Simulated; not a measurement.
# Sb2Ru: the cost of one run

Method: DFT PBE+D3(BJ), scalar-relativistic, plane waves, PAW.

4 further runs of the same task are left out: 1 that didn't finish, 3 set aside as unsound or not needed.

## (1) The system as given

It takes space group P6_3/mmc (No. 194, hexagonal). The conventional cell has a = 3.497 Å, b = 3.497 Å, c = 13.702 Å, α = 90.00°, β = 90.00°, γ = 120.00°. Te (site symmetry 3m) has 3 Mo at 2.72 Å as nearest neighbours. Mo (site symmetry -6m2) has 6 Te at 2.72 Å as nearest neighbours.

Coordinates:

```
Te Mo
1.0
     3.49674    0.00000    0.00000
    -1.74837    3.02826    0.00000
     0.00000    0.00000   13.70205
Te Mo
4 2
Direct
  0.33333 0.66667 0.11724
  0.66667 0.33333 0.61753
  0.66667 0.33333 0.88276
  0.33333 0.66667 0.38247
  0.33333 0.66667 0.75014
  0.66667 0.33333 0.24986
```

It goes back to an entry of the Materials Project, which need not be the stable form.

This cell was relaxed beforehand with the same method: volume 24.18 Å³/atom, gap on the mesh 0.67 eV.

## (2) Mo → Ru, Te → Sb: the starting cell

Sb2Ru starts from the relaxed positions of Te2Mo, with all lengths scaled by 0.990, a guess from tabulated radii.

## (3) A first look at the start (Sb2Ru)

input.yaml

```yaml
crystal:
  lattice:
    - [3.4634620764, 0.0, 0.0]
    - [-1.7317310382, 2.9994461432, 0.0]
    - [0.0, 0.0, 13.5716575404]
  atoms:
    - { symbol: Sb, position: [0.3333333333, 0.6666666667, 0.1172435443] }
    - { symbol: Sb, position: [0.6666666667, 0.3333333333, 0.617525437] }
    - { symbol: Sb, position: [0.6666666667, 0.3333333333, 0.8827564557] }
    - { symbol: Sb, position: [0.3333333333, 0.6666666667, 0.382474563] }
    - { symbol: Ru, position: [0.3333333333, 0.6666666667, 0.7501434882] }
    - { symbol: Ru, position: [0.6666666667, 0.3333333333, 0.2498565118] }
basis:
  ecutwfc: 420
kpoints:
  mp_grid: { grid: [6, 6, 2] }
hamiltonian:
  xc: pbe
  dispersion: d3bj
scf:
  occupations: { method: gaussian, width: 0.1 }
output:
  forces: true
  stress: true
  eigenvalues: true
```

The run is started by

```console
dft run input.yaml --threads 1 --pin off --max-ram 2560MiB --backend cpu --events-out ev --progress --plain --runs-dir out
```

What time and memory should one allow on 1 thread of Intel Xeon 6975P-C (Granite Rapids), shared host?

About 3.1 s, with a peak of 0.45 GiB.
